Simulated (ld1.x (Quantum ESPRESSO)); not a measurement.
**A TM potential for Pd, from input to tests**

Do these settings give a usable potential? It is generated, then checked for transferability, scattering, ghosts and hardness.

Program: ld1.x (Quantum ESPRESSO) 7.5. Reference atom: PBE, scalar-relativistic, spherical and spin-unpolarised. All values are calculated.

**1. The design**

The settings as typed:

```
element                 : palladium (Pd, Z = 46)
type                    : norm-conserving Troullier–Martins (Kleinman–Bylander form)
frozen core             : [Kr]
valence charge          : 10
reference configuration : 4d10 5s0 5p0
partial waves           : 5s (bound, empty): rc 2.35 bohr; 5p (bound, empty): rc 2.95 bohr; 4d (bound): rc 1.95 bohr
local potential         : the d channel
core correction         : not asked for
```

An earlier all-electron run gives the scale for the radii.

All-electron outer shells of the reference configuration (PBE, scalar-relativistic, ld1.x):

```tsv
shell	level (eV)	outermost node (bohr)	outermost maximum (bohr)
4s	-85.33	0.45	0.85
4p	-51.20	0.46	0.91
4d	-4.05	0.45	1.10
5s	-3.32	1.15	2.67
5p	-0.31	1.32	4.52
```

**2. The generation run**

The input, Pd.in:

```
 &input
   title='Pd', zed=46., rel=1, dft='PBE', iswitch=3,
   config='[Kr] 4d10 5s0 5p0',
   nld=3, rlderiv=3.20, eminld=-2.0, emaxld=5.0, deld=0.02
 /
 &inputp
   pseudotype=2, tm=.true., lloc=2,
   nlcc=.false.,
   file_pseudopw='Pd.UPF', file_wfcaegen='ae.wfc', file_wfcncgen='nc.wfc', file_beta='beta', file_chi='chi'
 /
3
5S  1  0   0.00   0.00  2.35  2.35  0.0
5P  2  1   0.00   0.00  2.95  2.95  0.0
4D  3  2  10.00   0.00  1.95  1.95  0.0
 &test
   configts(1)='4d10 5s0 5p0'
 /
```

Run with:

```sh
$ ld1.x < Pd.in > Pd.out
```

Output in Pd.out (without the banner and most projector matrices):

```text
     Program LD1 v.7.5
     --------------------------- All-electron run ----------------------------

     Pd
     scalar relativistic calculation

     atomic number is 46.00
     dft =PBE   lsd =0 sic =0 latt =0  beta=0.20 tr2=1.0E-14
     Exchange-correlation= PBE
                           (   1   4   3   4   0   0   0)
     mesh =1235 r(mesh) =  99.12271 a.u. xmin = -7.00 dx = 0.01250
     1 Ry =  13.60569312 eV, c = 137.03599908

     n l     nl                  e(Ry)          e(Ha)          e(eV)
     1 0     1S 1( 2.00)     -1776.1962      -888.0981    -24166.3802
     2 0     2S 1( 2.00)      -259.3229      -129.6615     -3528.2678
     2 1     2P 1( 6.00)      -232.4914      -116.2457     -3163.2072
     3 0     3S 1( 2.00)       -46.7496       -23.3748      -636.0611
     3 1     3P 1( 6.00)       -37.9302       -18.9651      -516.0664
     4 0     4S 1( 2.00)        -6.2717        -3.1359       -85.3312
     4 1     4P 1( 6.00)        -3.7630        -1.8815       -51.1986
     3 2     3D 1(10.00)       -23.9242       -11.9621      -325.5048
     4 2     4D 1(10.00)        -0.2975        -0.1487        -4.0476
     5 0     5S 1( 0.00)        -0.2441        -0.1221        -3.3218
     5 1     5P 1( 0.00)        -0.0230        -0.0115        -0.3132

     final scf error:  7.7E-16 reached in  27 iterations

     Etot =  -10091.788518 Ry,   -5045.894259 Ha, -137305.777636 eV

     Ekin =   10467.765978 Ry,    5233.882989 Ha,  142421.211579 eV
     Encl =  -24386.667587 Ry,  -12193.333794 Ha, -331797.515482 eV
     Eh   =    4114.946448 Ry,    2057.473224 Ha,   55986.698584 eV
     Exc  =    -287.833356 Ry,    -143.916678 Ha,   -3916.172318 eV

     normalization and overlap integrals

     s(1S/1S) =  1.000000  <r> =   0.0319  <r2> =    0.0014  r(max) =   0.0207
     s(2S/2S) =  1.000000  <r> =   0.1383  <r2> =    0.0226  r(max) =   0.1175
     s(2P/2P) =  1.000000  <r> =   0.1206  <r2> =    0.0178  r(max) =   0.0938
     s(3S/3S) =  1.000000  <r> =   0.3793  <r2> =    0.1646  r(max) =   0.3401
     s(3P/3P) =  1.000000  <r> =   0.3787  <r2> =    0.1666  r(max) =   0.3358
     s(4S/4S) =  1.000000  <r> =   0.9469  <r2> =    1.0171  r(max) =   0.8469
     s(4P/4P) =  1.000000  <r> =   1.0444  <r2> =    1.2533  r(max) =   0.9129
     s(3D/3D) =  1.000000  <r> =   0.3576  <r2> =    0.1526  r(max) =   0.2819
     s(4D/4D) =  1.000000  <r> =   1.5904  <r2> =    3.2563  r(max) =   1.1012
     s(5S/5S) =  1.000000  <r> =   3.4552  <r2> =   14.0373  r(max) =   2.6748
     s(5P/5P) =  1.000000  <r> =   6.4137  <r2> =   52.0723  r(max) =   4.5216

     ------------------------ End of All-electron run ------------------------

     --------------------- Generating NC pseudopotential ---------------------

      Generating local pot.: lloc=2, matching radius rcloc =   1.9500

      Wfc   5S  rcut= 2.331  Using Troullier-Martins method

      Wfc   5P  rcut= 2.919  Using Troullier-Martins method

     ------------------- End of pseudopotential generation -------------------

     [... the all-electron block is printed once more ...]


     Computing logarithmic derivative in   3.20633
     Computing logarithmic derivative in   3.20633
     Computing the partial wave expansion
     R is outside the sphere for l=    0 j= 0.00
     R is outside the sphere for l=    1 j= 0.00
       no projector for channel:   2

     ---------------------- Testing the pseudopotential ----------------------

     Pd
     scalar relativistic calculation

     atomic number is 46.00   valence charge is 10.00
     dft =PBE   lsd =0 sic =0 latt =0  beta=0.20 tr2=1.0E-14
     mesh =1235 r(mesh) =  99.12271 xmin = -7.00 dx = 0.01250

     n l     nl             e AE (Ry)        e PS (Ry)    De AE-PS (Ry)
     3 2     4D   1(10.00)       -0.29749       -0.29749        0.00000
     1 0     5S   1( 0.00)       -0.24415       -0.24415        0.00000
     2 1     5P   1( 0.00)       -0.02302       -0.02302       -0.00000

     eps = 5.2E-15  iter = 15

     Etot =  -10091.788518 Ry,   -5045.894259 Ha, -137305.777636 eV
     Etotps =   -57.759891 Ry,     -28.879946 Ha,    -785.863357 eV

     Ekin =      54.760850 Ry,      27.380425 Ha,     745.059318 eV
     Encl =    -160.305303 Ry,     -80.152652 Ha,   -2181.064765 eV
     Ehrt =      57.734324 Ry,      28.867162 Ha,     785.515500 eV
     Ecxc =      -9.949762 Ry,      -4.974881 Ha,    -135.373410 eV

     ---------------------- End of pseudopotential test ----------------------
```

Wall time 1.6 s (1 thread of Neoverse-V1, shared host). (Generation and the later configuration tests together.)

Partial waves on a coarse radial grid (AE all-electron, PS pseudo):

```
r (bohr)    5s AE   5s PS
   0.148  -0.0260  0.0119
   0.295   0.1540  0.0248
   0.443  -0.0061  0.0399
   0.590  -0.1846  0.0581
   0.738  -0.2468  0.0813
   0.885  -0.2037  0.1105
   1.033  -0.1011  0.1473
   1.180   0.0216  0.1921
   1.328   0.1433  0.2451
   1.475   0.2511  0.3036
   1.623   0.3426  0.3648
   1.770   0.4158  0.4231
   1.918   0.4732  0.4748
   2.065   0.5158  0.5160
   2.213   0.5463  0.5463
   2.360   0.5662  0.5662
   2.508   0.5776  0.5776
   2.655   0.5817  0.5817
   2.802   0.5801  0.5801
   2.950   0.5739  0.5739
   3.098   0.5639  0.5639
   3.245   0.5511  0.5511
   3.393   0.5360  0.5360
   3.540   0.5193  0.5193
   3.688   0.5013  0.5013
   3.835   0.4826  0.4826
```

**3. Configuration tests**

The input, Pd.test.in:

```
 &input
   title='Pd', zed=46., rel=1, dft='PBE', iswitch=2,
   config='[Kr] 4d10 5s0 5p0'
 /
 &test
   file_pseudo='Pd.UPF', nconf=8,
   configts(1)='4d10 5s0 5p0',
   configts(2)='4d9 5s0 5p0',
   configts(3)='4d8 5s0 5p0',
   configts(4)='4d7 5s0 5p0',
   configts(5)='4d6 5s0 5p0',
   configts(6)='4d9 5s1 5p0',
   configts(7)='4d9.5 5s0 5p0',
   configts(8)='4d9 5s0 5p1'
 /
```

Run with:

```sh
$ ld1.x < Pd.test.in > Pd.test.out
```

Pd.test.out, the pseudopotential blocks, each with the warnings that came before it:

```text
     ---------------------- Testing the pseudopotential ----------------------

     Pd
     scalar relativistic calculation

     atomic number is 46.00   valence charge is 10.00
     dft =PBE   lsd =0 sic =0 latt =0  beta=0.20 tr2=1.0E-14
     mesh =1235 r(mesh) =  99.12271 xmin = -7.00 dx = 0.01250

     n l     nl             e AE (Ry)        e PS (Ry)    De AE-PS (Ry)
     3 2     4D   1(10.00)       -0.29749       -0.29749        0.00000
     1 0     5S   1( 0.00)       -0.24415       -0.24415        0.00000
     2 1     5P   1( 0.00)       -0.02302       -0.02302       -0.00000

     eps = 5.2E-15  iter = 15

     Etot =  -10091.788518 Ry,   -5045.894259 Ha, -137305.777636 eV
     Etotps =   -57.759891 Ry,     -28.879946 Ha,    -785.863357 eV

     Ekin =      54.760850 Ry,      27.380425 Ha,     745.059318 eV
     Encl =    -160.305304 Ry,     -80.152652 Ha,   -2181.064765 eV
     Ehrt =      57.734324 Ry,      28.867162 Ha,     785.515500 eV
     Ecxc =      -9.949762 Ry,      -4.974881 Ha,    -135.373410 eV

     ---------------------- End of pseudopotential test ----------------------

     Warning: n=2, l=1 expected 0 nodes, found 1
     ---------------------- Testing the pseudopotential ----------------------

     Pd
     [...]
     n l     nl             e AE (Ry)        e PS (Ry)    De AE-PS (Ry)
     3 2     4D   1( 9.00)       -1.07411       -1.07561        0.00150
     1 0     5S   1( 0.00)       -0.81158       -0.80816       -0.00341
     2 1     5P   1( 0.00)       -0.45944       -0.45944        0.00000

     eps = 2.4E-15  iter = 12

     Etot =  -10091.118567 Ry,   -5045.559283 Ha, -137296.662487 eV
     Etotps =   -57.089572 Ry,     -28.544786 Ha,    -776.743193 eV
     dEtot_ae =       0.669951 Ry
     dEtot_ps =       0.670320 Ry,   Delta E=      -0.000369 Ry

     [...]
     ---------------------- End of pseudopotential test ----------------------

     ---------------------- Testing the pseudopotential ----------------------

     Pd
     [...]
     n l     nl             e AE (Ry)        e PS (Ry)    De AE-PS (Ry)
     3 2     4D   1( 8.00)       -2.00839       -2.01750        0.00911  !
     1 0     5S   1( 0.00)       -1.48819       -1.48096       -0.00723  !
     2 1     5P   1( 0.00)       -1.03472       -1.03472        0.00000

     eps = 1.6E-15  iter = 12

     Etot =  -10089.588436 Ry,   -5044.794218 Ha, -137275.843995 eV
     Etotps =   -55.554633 Ry,     -27.777317 Ha,    -755.859290 eV
     dEtot_ae =       2.200082 Ry
     dEtot_ps =       2.205258 Ry,   Delta E=      -0.005176 Ry

     [...]
     ---------------------- End of pseudopotential test ----------------------

     Warning: n=1, l=0 expected 0 nodes, found 1
     ---------------------- Testing the pseudopotential ----------------------

     Pd
     [...]
     n l     nl             e AE (Ry)        e PS (Ry)    De AE-PS (Ry)
     3 2     4D   1( 7.00)       -3.06040       -3.08397        0.02357  !
     1 0     5S   1( 0.00)       -2.24747       -2.62485        0.37738  !
     2 1     5P   1( 0.00)       -1.70442       -1.70442        0.00000

     eps = 6.8E-15  iter = 11

     Etot =  -10087.063043 Ry,   -5043.531521 Ha, -137241.484272 eV
     Etotps =   -53.013165 Ry,     -26.506583 Ha,    -721.280857 eV
     dEtot_ae =       4.725475 Ry
     dEtot_ps =       4.746726 Ry,   Delta E=      -0.021251 Ry

     [...]
     ---------------------- End of pseudopotential test ----------------------

     ---------------------- Testing the pseudopotential ----------------------

     Pd
     [...]
     n l     nl             e AE (Ry)        e PS (Ry)    De AE-PS (Ry)
     3 2     4D   1( 6.00)       -4.20893       -4.25159        0.04266  !
     1 0     5S   1( 0.00)       -3.07584       -3.07584        0.00000
     2 1     5P   1( 0.00)       -2.45090       -2.45090        0.00000

     eps = 5.9E-15  iter = 11

     Etot =  -10083.436205 Ry,   -5041.718103 Ha, -137192.138636 eV
     Etotps =   -49.353015 Ry,     -24.676508 Ha,    -671.481983 eV
     dEtot_ae =       8.352312 Ry
     dEtot_ps =       8.406876 Ry,   Delta E=      -0.054564 Ry

     [...]
     ---------------------- End of pseudopotential test ----------------------

     ---------------------- Testing the pseudopotential ----------------------

     Pd
     [...]
     n l     nl             e AE (Ry)        e PS (Ry)    De AE-PS (Ry)
     3 2     4D   1( 9.00)       -0.49149       -0.49607        0.00458
     1 0     5S   1( 1.00)       -0.32005       -0.31847       -0.00158
     2 1     5P   1( 0.00)       -0.05823       -0.05726       -0.00097

     eps = 4.3E-15  iter = 36

     Etot =  -10091.678207 Ry,   -5045.839103 Ha, -137304.276774 eV
     Etotps =   -57.647004 Ry,     -28.823502 Ha,    -784.327443 eV
     dEtot_ae =       0.110311 Ry
     dEtot_ps =       0.112888 Ry,   Delta E=      -0.002576 Ry

     [...]
     ---------------------- End of pseudopotential test ----------------------

     ---------------------- Testing the pseudopotential ----------------------

     Pd
     [...]
     n l     nl             e AE (Ry)        e PS (Ry)    De AE-PS (Ry)
     3 2     4D   1( 9.50)       -0.66208       -0.66226        0.00018
     1 0     5S   1( 0.00)       -0.51149       -0.51002       -0.00147
     2 1     5P   1( 0.00)       -0.21806       -0.21700       -0.00107

     eps = 2.7E-16  iter = 12

     Etot =  -10091.550850 Ry,   -5045.775425 Ha, -137302.543995 eV
     Etotps =   -57.522227 Ry,     -28.761114 Ha,    -782.629771 eV
     dEtot_ae =       0.237668 Ry
     dEtot_ps =       0.237664 Ry,   Delta E=       0.000004 Ry

     [...]
     ---------------------- End of pseudopotential test ----------------------

     BEWARE! Errors in PS-KS equations
     ---------------------- Testing the pseudopotential ----------------------

     Pd
     [...]
     n l     nl             e AE (Ry)        e PS (Ry)    De AE-PS (Ry)
     3 2     4D   1( 9.00)       -0.62724       -1.07561        0.44837  !
     1 0     5S   1( 0.00)       -0.41275       -0.53657        0.12382  !
     2 1     5P   1( 1.00)       -0.12492       -0.15218        0.02726  !

     eps = 5.9E-15  iter = 40

     Etot =  -10091.403492 Ry,   -5045.701746 Ha, -137300.539090 eV
     Etotps =   -57.241753 Ry,     -28.620877 Ha,    -778.813729 eV
     dEtot_ae =       0.385026 Ry
     dEtot_ps =       0.518138 Ry,   Delta E=      -0.133112 Ry

     [...]
     ---------------------- End of pseudopotential test ----------------------
```

1 test gave no usable energy difference (4d9 5s0 5p1).

Energies count from the reference configuration 4d10 5s0 5p0; the error is all-electron less pseudo. A star marks tests that logged a warning.

| valence configuration | charge | ΔE all-electron (eV) | error AE − PS (meV) |
| --- | --- | --- | --- |
| 4d9 5s0 5p0 * | +1 | 9.115 | -5.0 |
| 4d8 5s0 5p0 | +2 | 29.934 | -70 |
| 4d7 5s0 5p0 * | +3 | 64.293 | -289 |
| 4d6 5s0 5p0 | +4 | 113.639 | -742 |
| 4d9 5s1 5p0 | 0 | 1.501 | -35 |
| 4d9.5 5s0 5p0 | +0.5 | 3.234 | +0.1 |

**4. Scattering by logarithmic derivatives**

Taken from the files of the generation run. The phase is arctan(r·u′/u) with u = r·R, unwrapped, with energies in Ry. A pole is an energy at which the radial function vanishes at the test radius. The pseudo phase is shifted by a multiple of π to meet the all-electron one at the reference energy. Levels narrower than the energy grid can be missing from the poles. The last column is the largest difference on the grid between −1 and +1 Ry.

```tsv
channel	radius (bohr)	reference (Ry)	poles AE	poles PS	window around the reference with phases within 0.05 rad (Ry)	largest difference near zero (rad)
s	3.21	-0.24	0.79	0.77, 4.56	below 1.9	0.006
p	3.21	-0.02	1.67	-1.71, 1.65	-1.7 to 3.1	0.001
d	3.21	-0.30	-0.19, 3.38	-0.19, 3.46	below 1.3	0.010
```

Phases (rad) along the scan:

```
E (Ry)    d AE    d PS    s AE    s PS
 -2.00   1.359   1.359   1.312   1.311
 -1.52   1.329   1.329   1.253   1.252
 -1.04   1.276   1.276   1.127   1.126
 -0.56   1.077   1.077   0.671   0.670
 -0.08  -1.698  -1.698  -0.976  -0.977
  0.40  -1.913  -1.911  -1.448  -1.451
  0.88  -2.187  -2.177  -1.590  -1.596
  1.36  -3.148  -3.092  -1.677  -1.691
  1.84  -4.225  -4.197  -1.764  -1.802
  2.32  -4.514  -4.501  -1.899  -2.045
  2.80  -4.631  -4.621  -2.249  -3.307
  3.28  -4.700  -4.691  -3.538  -4.370
  3.76  -4.754  -4.744  -4.301  -4.578
  4.24  -4.807  -4.793  -4.501  -4.669
  4.72  -4.873  -4.850  -4.590  -4.733
```

**5. Plane-wave convergence, by spherical Bessel functions**

A separate test, outside the generator: the pseudo-atom's Hamiltonian at the reference potential is diagonalised in spherical Bessel functions j_l(qr) that vanish at 20 bohr, with q² up to the cutoff.

All-electron valence levels (Ry): 5s -0.2442, 5p -0.0230, 4d -0.2975. The lowest levels of each channel (Ry) by cutoff; the last column sums, over occupied levels, occupation times the distance from the level at 400 Ry. A positive value at high cutoff is not a bound level.

```
cutoff (Ry)     s #1     s #2     p #1     p #2     d #1    f #1  Σ f·Δε (mRy)
          8  -2.2039  -0.2408  -0.0225   0.0668   0.0651  0.1140        3625.6
         15  -5.2655  -0.2432  -0.1462  -0.0225   0.0601  0.1140        3576.3
         25  -6.5872  -0.2441  -1.3467  -0.0225  -0.1304  0.1140        1670.9
         45  -6.7843  -0.2442  -1.7071  -0.0225  -0.2935  0.1140          40.3
         50  -6.7845  -0.2442  -1.7110  -0.0225  -0.2968  0.1140           7.2
         60  -6.7850  -0.2442  -1.7121  -0.0225  -0.2974  0.1140           1.1
         70  -6.7858  -0.2442  -1.7123  -0.0225  -0.2974  0.1140           0.9
         90  -6.7863  -0.2442  -1.7128  -0.0225  -0.2975  0.1140           0.3
        400  -6.7864  -0.2442  -1.7130  -0.0225  -0.2975  0.1140           0.0
```

The sum stays within 10 mRy from 50 Ry and within 1 mRy from 70 Ry. The sum leaves out empty levels, which can need more. Ghost test: ghost states, bound below the all-electron valence or empty levels of the same l: s at -92.3 eV, p at -23.3 eV.

**6. Summary of results**

| quantity | value |
| --- | --- |
| cutoffs for 10 and 1 mRy, occupied levels | 50 Ry and 70 Ry |
| bound ghosts | s at -92.33 eV, p at -23.31 eV |
| largest test error (AE − PS) | -742 meV, for 4d6 5s0 5p0 (1 test unsolved) |
| largest phase difference near zero energy, channels read | 0.010 rad |

What this shows: It has a bound ghost (s, p), a state that the atom doesn't have, and that rules the file out. The worst unpolarised test, 4d6 5s0 5p0, is off by 742 meV on 113.6 eV; by total energies transferability rates as poor. That test lies far up in energy; among those under 40 eV, nearer to bonding, the largest error is 70 meV. Of the tests 1 gave no usable energy difference, which is a warning in itself. It counts as of middling hardness, with 50 Ry needed at the looser tolerance. Near zero energy the phases of the channels with partial waves agree within 0.010 rad. The pseudo curves have a pole with no partner nearby in the atom's: p at -1.71 Ry. These are tests on the free atom; a crystal test is still owed.
